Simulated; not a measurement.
**TbBe2H2: properties of a relaxed candidate**

This session takes a relaxed cell of TbBe2H2 and sets out to compute bands, density of states and charges.

Method: DFT PBE, scalar-relativistic, plane waves, PAW; 4f electrons in the core of a trivalent norm-conserving potential.

1 further run of the same task is left out (it didn't finish). Runs told in other sessions of the task aren't counted.

### Step 1. The starting structure

It takes space group P6/mmm (No. 191, hexagonal). Conventional cell: a = 3.999 Å, b = 3.999 Å, c = 3.576 Å, α = 90.00°, β = 90.00°, γ = 120.00°. Tb (site symmetry 6/mmm) has 6 H at 2.31 Å in its first shell of neighbours. Be (site symmetry -6m2) is surrounded by 2 H at 1.79 Å. H (site symmetry -6m2) is surrounded by 2 Be at 1.79 Å and 3 Tb at 2.31 Å.

Structure file:

```xyz
5
Lattice="3.9988 0.0000 0.0000 -1.9994 3.4630 0.0000 0.0000 0.0000 3.5761" Properties=species:S:1:pos:R:3 pbc="T T T"
Tb    0.0000    0.0000    1.7880
Be    0.0000    2.3087    0.0000
Be    1.9994    1.1543    0.0000
H     0.0000    2.3087    1.7880
H     1.9994    1.1543    1.7880
```

It is the end of an earlier relaxation with the same method, from a generated guess; it is a trial structure. At a tolerance of 0.05 Å it has space group P6/mmm (No. 191); it has 9.90 Å³/atom, an uncorrected energy of -0.20 eV/atom over the elements.

### Step 2. Bands, states and charges

input.yaml reads:

```yaml
crystal:
  lattice:
    - [3.9987535207, 0.0, 0.0]
    - [-1.9993767604, 3.4630221324, 0.0]
    - [0.0, 0.0, 3.5760681695]
  atoms:
    - { symbol: Tb, position: [0.0, 0.0, 0.5] }
    - { symbol: Be, position: [0.3333333333, 0.6666666667, 0.0] }
    - { symbol: Be, position: [0.6666666667, 0.3333333333, 0.0] }
    - { symbol: H, position: [0.3333333333, 0.6666666667, 0.5] }
    - { symbol: H, position: [0.6666666667, 0.3333333333, 0.5] }
basis:
  ecutwfc: 690
kpoints:
  mp_grid: { grid: [12, 12, 10] }
  band_path:
    path:
      - [[0.0, 0.0, 0.0], [0.5, 0.0, 0.0], [0.33333333, 0.33333333, 0.0], [0.0, 0.0, 0.0], [0.0, 0.0, 0.5], [0.5, 0.0, 0.5], [0.33333333, 0.33333333, 0.5], [0.0, 0.0, 0.5]]
      - [[0.5, 0.0, 0.5], [0.5, 0.0, 0.0]]
      - [[0.33333333, 0.33333333, 0.5], [0.33333333, 0.33333333, 0.0]]
    npoints: 14
hamiltonian:
  xc: pbe
  pseudopotentials:
    kind: paw
    paw: { Tb: "pseudopotentials/pbe/nc/lanthanide_3plus/Tb.nc.paw" }
scf:
  occupations: { method: gaussian, width: 0.1 }
  n_extra_bands: 12
output:
  forces: true
  stress: true
  eigenvalues: true
  populations: true
  dos: { projected: true, de: 0.02, nscf_kmesh: { grid: [15, 15, 12] } }
  bader: true
```

Run with:

```console
$ dft run input.yaml --threads 1 --pin off --max-ram 2560MiB --backend cpu --events-out ev --progress --plain --runs-dir out
```

Log:

```text
Error: output.bader: true with hamiltonian.pseudopotentials: <unaugmented record beside PAW files> — this reads the all-electron partial waves of every species, and a norm-conserving record has none; drop the request, or put every species on PAW files
```

Wall time 0.13 s (1 thread of Intel Xeon at 2.50GHz (Skylake/Cascade Lake), shared host); peak memory 0.075 GiB.

The input was turned down before any cycle.

### Step 3. Bands, states and charges

input.yaml, as its differences from that of step 2:

```diff
@@ -15,8 +15,2 @@
   mp_grid: { grid: [12, 12, 10] }
-  band_path:
-    path:
-      - [[0.0, 0.0, 0.0], [0.5, 0.0, 0.0], [0.33333333, 0.33333333, 0.0], [0.0, 0.0, 0.0], [0.0, 0.0, 0.5], [0.5, 0.0, 0.5], [0.33333333, 0.33333333, 0.5], [0.0, 0.0, 0.5]]
-      - [[0.5, 0.0, 0.5], [0.5, 0.0, 0.0]]
-      - [[0.33333333, 0.33333333, 0.5], [0.33333333, 0.33333333, 0.0]]
-    npoints: 14
 hamiltonian:
@@ -35,2 +29,6 @@
   dos: { projected: true, de: 0.02, nscf_kmesh: { grid: [15, 15, 12] } }
-  bader: true
+  bader: false
+  write_density: true
+  write_potential: true
+  elf: true
+  volumetric_format: npy
```

Run with:

```console
$ dft run input.yaml --threads 1 --pin off --max-ram 2560MiB --backend cpu --events-out ev --progress --plain --runs-dir out
```

Log:

```text
Warning: RAYON_NUM_THREADS=1 ignored (pool sized by the plan → 1); use --threads N
Tb: read from a norm-conserving record beside PAW files; such a site has no one-centre terms, and under a hybrid no exact exchange with its core (scaled_semilocal), whatever hamiltonian.pseudopotentials.frozen_core_exchange says
scf.n_extra_bands = 12 over 9 filled bands (N_el = 17.0): the run solves 21 bands
Engine: dft, x86_64-unknown-linux-gnu
Pseudopotentials: kind: paw
Pseudopotential: Tb, nc, valence charge 11, recommended cutoff 680.284656 eV (normal), <dir>
Pseudopotential: Be, paw, valence charge 2, recommended cutoff 420 eV (normal), Be.paw
Pseudopotential: H, paw, valence charge 1, recommended cutoff 420 eV (normal), H.paw
Functional definition: PBE
  parameter kappa = 0.804
  parameter beta = 0.06672455060314922
  exchange = pbe_x(kappa = kappa, mu = beta*pi^2/3)
  correlation = pbe_c(beta = beta)
Crystal: 5 atoms, lattice volume = 49.521 Å³
Basis set: ecut = 690 eV, 2085 PW (Γ), exchange–correlation on 72×72×64 points (8 copies of the dense FFT grid, shifted against one another)
Bands: 21, of which v1, the nominal top of the filled ones, is band 9 counted from 1 (8 counted from 0)
Symmetry: 24 space group operations
Space group: P6/mmm (ITA 191), of the structure as read, at distance tolerance 3.7e-5 Å
k-points: 114 of 1440
Non-local potential: Tb, projectors of the file, l = 0: 2, l = 1: 2, l = 2: 2, l = 3: 1
Non-local potential: Be, projectors of the file, l = 0: 2, l = 1: 2, l = 2: 1
Non-local potential: H, projectors of the file, l = 0: 2, l = 1: 1
PAW form: soft (Blöchl's): semilocal exchange-correlation on the pseudo side does not see the compensation charge
PAW one-centre angular grid: Be, 110 points (default); XC on 64 Gauss nodes
PAW one-centre angular grid: H, 110 points (default); XC on 64 Gauss nodes
Initial density: superposition of atomic densities (chi_scale 0.1, normalization cell, long waves kept (reshape's long-wave potential 0.04 eV rms))
Initial wavefunctions: pseudopotential atomic-orbital guess
Functional: x = pbe(κ = 0.804, μ = 0.2195149727645171), c = pbe(β = 0.06672455060314922)
SCF iter   1: F=—  HF=-1379.210114 eV  |F-HF|=—  |Δ(HF+E_count)|=         —  Δρ=4.20e-2  dr2=1.27e0  ethr=3.10e-3  ⟨swp⟩=6.2  Hψ=14106  notcnv=0  defer=45
preconditioner: auto → none  [metal: Δε(μ)=0.010 eV  Ē_g=18.430 eV  σ=0.100 eV  W_gap=0.06  n_scr=8 (ndim 8)  ℏωp=20.4 eV  f_vac=0.000  D(μ)=1.35/eV (n_scr^D=8)  sad-step TF]
SCF iter   2: F=—  HF=-1378.897016 eV  |F-HF|=—  |Δ(HF+E_count)|=   3.13e-1  Δρ=2.40e-2  dr2=4.52e-1  ethr=3.10e-3  ⟨swp⟩=1.9  Hψ=4050  notcnv=0  defer=545
SCF iter   3: F=—  HF=-1378.740913 eV  |F-HF|=—  |Δ(HF+E_count)|=   1.56e-1  Δρ=2.31e-3  dr2=3.37e-3  ethr=2.66e-3  ⟨swp⟩=3.3  Hψ=3801  notcnv=0  defer=568
SCF iter   4: F=—  HF=-1378.739736 eV  |F-HF|=—  |Δ(HF+E_count)|=   1.18e-3  Δρ=8.43e-4  dr2=1.96e-4  ethr=1.98e-5  ⟨swp⟩=3.1  Hψ=3069  notcnv=0  defer=587
SCF iter   5: F=—  HF=-1378.739739 eV  |F-HF|=—  |Δ(HF+E_count)|=   3.11e-6  Δρ=1.50e-4  dr2=9.27e-6  ethr=1.16e-6  ⟨swp⟩=2.5  Hψ=2465  notcnv=0  defer=587
SCF iter   6: F=—  HF=-1378.739739 eV  |F-HF|=—  |Δ(HF+E_count)|=   7.00e-7  Δρ=1.95e-5  dr2=1.05e-7  ethr=5.45e-8  ⟨swp⟩=2.6  Hψ=3324  notcnv=0  defer=587
SCF iter   7: F=-1378.739739 eV  HF=-1378.739739 eV  |F-HF|=2.19e-10  |Δ(HF+E_count)|=   3.83e-8  Δρ=1.62e-6  dr2=1.19e-9  ethr=5.88e-10  ⟨swp⟩=16.1  Hψ=17678  notcnv=0
SCF 1 converged in 7 iterations: F = -1378.739739 eV  dr2 = 1.19e-9
NSCF: frozen V_eff on 189 k-points
SCF converged after 7 iterations
Free energy (F): -1378.739739 eV
Harris-Foulkes:  -1378.739739 eV  (|F-HF|=2.19e-10)
Internal energy: -1378.733196 eV  (E = F + TS)
E sigma→0 (E₀):  -1378.736467 eV
Entropy (-TS):   -0.006542 eV (-1.308 meV/atom)
Fermi energy:    9.059034 eV
--- Per-component energies (eV) ---
  E_band       = -96.678372
  E_kinetic    = 348.505167
  E_local      = -554.962755  (includes V_loc(G=0)·N_el)
  E_nonlocal   = 43.772451
  E_hartree    = 166.535097
  E_xc         = -351.397239
  E_vxc        = -263.034384  (∫ρ·V_xc dr)
  E_paw        = -120.059626  (= ΣΔE_a)
  E_vpaw       = -4.028607  (= ΣTr[D̂ρ^β])
  E_aug_tail   = 0.000010  (compensation charges beyond the density's cutoff)
  E_ewald      = -911.126302
  E_smearing   = -0.006542  (= −TS)
  E_closure    = 0.000000  (closes the sum)
  Σ components = -1378.739739   (vs F -1378.739739, Δ=0.00e0)
--- Forces (eV/Å), atoms counted from 1 ---
  atom   1  Tb    -0.00000000    -0.00000000     0.00000000
  atom   2  Be     0.00000000    -0.00000000     0.00000000
  atom   3  Be    -0.00000000     0.00000000    -0.00000000
  atom   4  H      0.00000000     0.00000000    -0.00000000
  atom   5  H     -0.00000000    -0.00000000     0.00000000
  max |Σ_I F_I| component: 1.86e-17 eV/Å
--- Stress (GPa, compression-positive) ---
       -0.000101       0.000000       0.000000
        0.000000      -0.000101       0.000000
        0.000000       0.000000      -0.003127
  P = ⅓ Tr σ = -0.0011 GPa (-0.011 kbar)
--- Band table (eV; the first three rows and the last of 114) ---
  k-point 0: bands = ["-35.6876", "-12.4949", "-12.4949", "-12.2001", "-0.0653", "6.9428", "7.3008", "8.1836", "8.1836", "10.7480", "14.0427", "14.0427", "14.5564", "14.5564", "16.2026", "16.2026", "16.7157", "17.0190", "22.5798", "23.1478", "23.1478"]
  k-point 1: bands = ["-35.6856", "-12.4906", "-12.4906", "-12.2426", "0.0239", "6.9288", "7.0586", "8.2926", "8.2926", "11.0082", "12.9396", "12.9396", "15.7089", "15.7089", "15.8538", "15.8538", "16.9599", "17.1615", "22.8008", "23.5552", "23.6599"]
  k-point 2: bands = ["-35.6803", "-12.4792", "-12.4792", "-12.3518", "0.2700", "6.4511", "6.8924", "8.6182", "8.6182", "11.7986", "11.8569", "11.8569", "14.5827", "14.5827", "16.8201", "17.5104", "17.5104", "18.3367", "23.2917", "23.3897", "24.7226"]
  k-point 113: bands = ["-35.6528", "-12.6538", "-12.6538", "-12.5694", "3.8536", "3.8536", "5.5847", "5.5847", "8.6808", "12.2144", "15.3950", "15.3950", "16.0287", "16.0287", "16.7909", "19.1396", "19.4598", "19.4598", "21.2553", "21.2553", "23.0655"]
--- Löwdin populations: 5 sites ---
  site symbol       q [e]
     0     Tb     11.8235
     1     Be      0.8390
     2     Be      0.8390
     3      H      1.2455
     4      H      1.2455
  spilling = 0.059270 (of n_electrons = 17.000000)
```

Run time: 56 s. Hardware: 1 thread of Intel Xeon at 2.50GHz (Skylake/Cascade Lake), shared host; peak memory 0.53 GiB.

By site:

```csv
atom,Löwdin electrons
Tb1,11.82
Be2,0.84
Be3,0.84
H4,1.25
H5,1.25
```

The Löwdin counts miss 1.01 of the 17 electrons, which the atomic orbitals do not span, so they are no charges.

States per cell in windows of 1 eV, from dos.tsv and pdos.tsv (zero at the Fermi level):

| from | to | total | Tb 6s | Tb 5d | Be 2s | H 1s |
| --- | --- | --- | --- | --- | --- | --- |
| -8 | -7 | 0.56 | 0.13 | 0.05 | 0.10 | 0.24 |
| -7 | -6 | 0.86 | 0.10 | 0.15 | 0.15 | 0.41 |
| -6 | -5 | 1.35 | 0.02 | 0.36 | 0.19 | 0.71 |
| -5 | -4 | 0.79 | 0.00 | 0.27 | 0.16 | 0.33 |
| -4 | -3 | 0.89 | 0.00 | 0.35 | 0.28 | 0.23 |
| -3 | -2 | 0.95 | 0.10 | 0.38 | 0.20 | 0.18 |
| -2 | -1 | 1.34 | 0.19 | 0.56 | 0.26 | 0.14 |
| -1 | 0 | 1.99 | 0.09 | 0.94 | 0.21 | 0.07 |
| 0 | 1 | 0.96 | 0.01 | 0.45 | 0.09 | 0.08 |
| 1 | 2 | 0.55 | 0.02 | 0.27 | 0.05 | 0.05 |
| 2 | 3 | 0.91 | 0.02 | 0.56 | 0.08 | 0.05 |
| 3 | 4 | 1.55 | 0.09 | 0.90 | 0.12 | 0.07 |
| 4 | 5 | 2.28 | 0.24 | 1.14 | 0.25 | 0.08 |
| 5 | 6 | 2.31 | 0.15 | 1.00 | 0.28 | 0.17 |

Below -8 eV lie 8 or so more states.

Density in a lattice plane of the grid's cell (edges 4.00 and 4.00 Å, at 0.500 of the third edge), which holds Tb and H.

Values in e/Å³, 12 rows by 12 columns:
```
1.93 2.50 1.16 0.26 0.16 0.17 0.17 0.16 0.28 1.05 2.63 2.08
2.33 1.16 0.36 0.21 0.30 0.37 0.29 0.20 0.33 1.05 2.31 2.63
0.60 0.26 0.21 0.38 0.79 0.80 0.38 0.21 0.26 0.60 1.05 1.05
0.18 0.16 0.30 0.79 1.56 0.82 0.29 0.16 0.17 0.26 0.33 0.28
0.12 0.17 0.37 0.80 0.82 0.39 0.17 0.13 0.16 0.21 0.20 0.16
0.13 0.17 0.29 0.38 0.29 0.17 0.13 0.17 0.29 0.38 0.29 0.17
0.12 0.16 0.20 0.21 0.16 0.13 0.17 0.39 0.82 0.80 0.37 0.17
0.18 0.28 0.33 0.26 0.17 0.16 0.29 0.82 1.56 0.79 0.30 0.16
0.60 1.05 1.05 0.60 0.26 0.21 0.38 0.80 0.79 0.38 0.21 0.26
2.33 2.63 2.31 1.05 0.33 0.20 0.29 0.37 0.30 0.21 0.36 1.16
1.93 2.08 2.63 1.05 0.28 0.16 0.17 0.17 0.16 0.26 1.16 2.50
0.43 1.93 2.33 0.60 0.18 0.12 0.13 0.12 0.18 0.60 2.33 1.93
```
Columns run along the first of these edges and rows up along the second, over one cell in 12 and 12 even steps from the bottom left corner. Atoms in the plane (fractional): Tb at (0.00, 0.00), H at (0.33, 0.67), H at (0.67, 0.33).

ELF in the same plane.

Ten even steps from '0' (0.00) to '9' (1.00):
```
036886210112211013688630
578863001344421014788754
887531135787641124788888
874211479999842114688888
521125899999852112567776
100258999999841001233332
001479999999631000011100
013689999997411000111100
113689999874211223443321
113578887531113578887531
112334432211247899998631
000111100011479999998631
000111000013699999997410
123333210014899999985200
567776521125899999852112
888888641124899997411247
888888742114678753113578
545788741012444310036887
003688631011221101268863
004787510011111001578740
```
Columns run along the first of these edges and rows up along the second, over one cell in 24 and 20 even steps from the bottom left corner. Atoms in the plane (fractional): Tb at (0.00, 0.00), H at (0.33, 0.67), H at (0.67, 0.33).

Both are smooth fields of the valence electrons: close to the nuclei they are not physical.

The highest ELF values outside the cores: 1.00 at H; 0.85 on the Be–Be line, 1.2 Å from Be.

### Step 4. Outcome

| quantity | value |
| --- | --- |
| gap | none (metal) |
| states at the Fermi level | 1.34 per eV per cell |

Bands cross the Fermi level: a metal at this level of theory. Spin-orbit coupling is left out, which matters for the bands of Tb. The lanthanide's 4f electrons sit in the core of its potential, so it is trivalent by construction and shows no f bands or moments.

